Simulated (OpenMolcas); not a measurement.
**KCl (SMILES [Cl][K]): a chain of runs**

Aim: a single-point energy (HF/ANO-RCC-VTZP), then the energy (CASSCF(2,2)/ANO-RCC-VTZP), then the energy (CASPT2(2,2)/ANO-RCC-VTZP) of KCl. 

Program for the calculation: OpenMolcas 26.06.

## Step 1: The structure to begin with

KCl: 2 atoms, total charge 0, spin state singlet. SMILES: `[Cl][K]`. The shape is that of a PBE0-D4/def2-TZVP optimisation.

Bond lengths: Cl1–K2 2.684 Å.

## Step 2: A single-point energy at HF/ANO-RCC-VTZP (DKH2, RICD fitting) (run 1)

step1.inp reads:

```
* ClK Hartree-Fock

&gateway
  coord
  2
  bohr
  Cl     2.15910658    -0.76639733     1.08800982
  K     -2.15910658     0.76639733    -1.08800982
  basis=ANO-RCC-VTZP
  group=NoSym
  ricd

&seward

&scf
  prorbitals=1 1
```

Run with:

```console
export MOLCAS_MEM=1860
pymolcas step1.inp > step1.log
```

Log:

```text
--- Start Module: gateway ---
[...]
--- Stop Module: gateway /rc=_RC_ALL_IS_WELL_ ---
[...]
--- Start Module: seward ---
[...]
      Basis functions           72
--- Stop Module: seward /rc=_RC_ALL_IS_WELL_ ---
[...]
--- Start Module: scf ---
[...]
       Convergence after   9 Iterations
[...]
::    Total SCF energy                              -1062.4725641416
[...]
      Total spin, S                                     0.0000000000
[...]
      Total electronic charge=   36.000000
      Total            charge=   -0.000000
[...]
      Dipole Moment (debye):
      Origin of the operator (angstrom)=   -0.0617    0.0219   -0.0311
                   X= -9.3263E+00               Y=  3.3105E+00               Z= -4.6997E+00           Total=  1.0956E+01
      Quadrupole Moment (debye*angstrom):
[...]
--- Stop Module: scf /rc=_RC_ALL_IS_WELL_ ---
[...]
```

Wall time 5.4 s (1 thread of Arm Neoverse V2, shared host); peak memory 0.11 GiB.

## Step 3: A single-point energy at CASSCF(2,2)/ANO-RCC-VTZP (DKH2, RICD fitting) (run 2)

step2.inp reads:

```
>>> EXPORT MOLCAS_PRINT=2
&GATEWAY
Coord
2
bohr
Cl     2.15910658    -0.76639733     1.08800982
K     -2.15910658     0.76639733    -1.08800982
Basis = ANO-RCC-VTZP
Group = NoSym
RICD
&SEWARD
&RASSCF
FileOrb = $CurrDir/step1.ScfOrb
Spin = 1
Nactel = 2 0 0
Inactive = 17
Ras2 = 2
OrbListing = Nothing
```

Run with:

```console
export MOLCAS_MEM=1860
pymolcas step2.inp > step2.log
```

Log:

```text
--- Start Module: gateway ---
[...]
--- Stop Module: gateway /rc=_RC_ALL_IS_WELL_ ---
[...]
--- Start Module: seward ---
[...]
      Basis functions           72
--- Stop Module: seward /rc=_RC_ALL_IS_WELL_ ---
[...]
--- Start Module: rasscf ---
[...]
      Number of active orbitals                  2
[...]
      Spin quantum number                      0.0
[...]
      Active orbitals                            2
[...]
      Number of CSFs                             3
[...]
      Number of root(s) required                 1
[...]
 ###    WARNING: Problems in orbital optimization.                           ###
 ###############################################################################
  Warning: In symmetry  1, orbital p=  18 has diagonal density matrix element D(p,p) close to two. (2 - D(p,p))=  1.241648E-07
[...]
 ###    WARNING: Problems in orbital optimization.                           ###
 ###############################################################################
  Warning: In symmetry  1, orbital p=  18 has diagonal density matrix element D(p,p) close to two. (2 - D(p,p))=  1.671489E-07
[...]
 ###    WARNING: Problems in orbital optimization.                           ###
 ###############################################################################
  Warning: In symmetry  1, orbital p=  18 has diagonal density matrix element D(p,p) close to two. (2 - D(p,p))=  2.447662E-07
[...]
      Convergence after 27 iterations
[...]
      printout of CI-coefficients larger than  0.05 for root  1
      energy=   -1062.480148
      conf/sym  11     Coeff  Weight
             1  20   0.99736 0.99473
             3  02  -0.07257 0.00527
      Natural orbitals and occupation numbers for root  1
      sym 1:   1.989467   0.010533
      ************************************************************************************************************************
      *                                                    Final results                                                     *
[...]
::    RASSCF root number  1 Total energy:  -1062.48014778
[...]
      Total electronic charge=   36.000000
      Total            charge=   -0.000000
[...]
      Dipole Moment (debye):
      Origin of the operator (angstrom)=   -0.0617    0.0219   -0.0311
                   X= -9.3288E+00               Y=  3.3113E+00               Z= -4.7009E+00           Total=  1.0959E+01
      Quadrupole Moment (debye*angstrom):
[...]
--- Stop Module: rasscf /rc=_RC_ALL_IS_WELL_ ---
[...]
```

It took 7.8 s on 1 thread of Arm Neoverse V2, shared host; peak memory 0.11 GiB.

## Step 4: The energy at CASPT2(2,2)/ANO-RCC-VTZP (DKH2, RICD fitting, ipea shift 0.25 Eh, pt2 variant SS) (run 3)

step3.inp reads:

```
* ClK CASPT2
>>> EXPORT MOLCAS_PRINT=2

&GATEWAY
 COORD
 2
 bohr
 Cl     2.15910658    -0.76639733     1.08800982
 K     -2.15910658     0.76639733    -1.08800982
 BASIS=ANO-RCC-VTZP
 GROUP=NoSym
 RICD

&SEWARD

&RASSCF
 FILEORB=$CurrDir/step2.RasOrb
 SPIN=1
 NACTEL=2 0 0
 INACTIVE=17
 RAS2=2
 ORBLISTING=Nothing

&CASPT2
 IMAGINARY=0.2
```

Run with:

```console
export MOLCAS_MEM=1860
pymolcas step3.inp > step3.log
```

Log:

```text
--- Start Module: gateway ---
[...]
--- Stop Module: gateway /rc=_RC_ALL_IS_WELL_ ---
[...]
      Basis functions           72
[...]
--- Start Module: rasscf ---
[...]
      Number of active orbitals                  2
[...]
      Spin quantum number                      0.0
[...]
      Active orbitals                            2
[...]
      Number of CSFs                             3
[...]
      Number of root(s) required                 1
[...]
      Convergence after  4 iterations
[...]
      printout of CI-coefficients larger than  0.05 for root  1
      energy=   -1062.480148
      conf/sym  11     Coeff  Weight
             1  20   0.99736 0.99473
             3  02  -0.07257 0.00527
      Natural orbitals and occupation numbers for root  1
      sym 1:   1.989467   0.010533
      ************************************************************************************************************************
      *                                                    Final results                                                     *
[...]
::    RASSCF root number  1 Total energy:  -1062.48014778
[...]
      Total electronic charge=   36.000000
      Total            charge=   -0.000000
[...]
      Dipole Moment (debye):
      Origin of the operator (angstrom)=   -0.0617    0.0219   -0.0311
                   X= -9.3288E+00               Y=  3.3113E+00               Z= -4.7009E+00           Total=  1.0959E+01
      Quadrupole Moment (debye*angstrom):
[...]
--- Stop Module: rasscf /rc=_RC_ALL_IS_WELL_ ---
[...]
--- Start Module: caspt2 ---
[...]
      E2 (Variational):          -0.3599028513
      Total energy:           -1062.8400506324
[...]
      Reference weight:           0.89376
[...]
::    CASPT2 Root  1     Total energy:  -1062.84005063
[...]
--- Stop Module: caspt2 /rc=_RC_ALL_IS_WELL_ ---
[...]
```

It took 6 s on 1 thread of Arm Neoverse V2, shared host; peak memory 0.11 GiB.

## Step 5: Summary of results

| quantity | value |
| --- | --- |
| run 1, HF/ANO-RCC-VTZP: total energy | -1062.47256 Eh |
| run 1, HF/ANO-RCC-VTZP: dipole moment | 10.96 D |
| run 1, HF/ANO-RCC-VTZP: HOMO energy | -9.11 eV |
| run 1, HF/ANO-RCC-VTZP: LUMO energy | -0.29 eV |
| run 1, HF/ANO-RCC-VTZP: HOMO–LUMO gap | 8.82 eV |
| run 2, CASSCF(2,2)/ANO-RCC-VTZP: total energy | -1062.48015 Eh |
| run 2, CASSCF(2,2)/ANO-RCC-VTZP: dipole moment (CASSCF density) | 10.96 D |
| run 3, CASPT2(2,2)/ANO-RCC-VTZP: total energy | -1062.84005 Eh |
| run 3, CASPT2(2,2)/ANO-RCC-VTZP: dipole moment (CASSCF density) | 10.96 D |
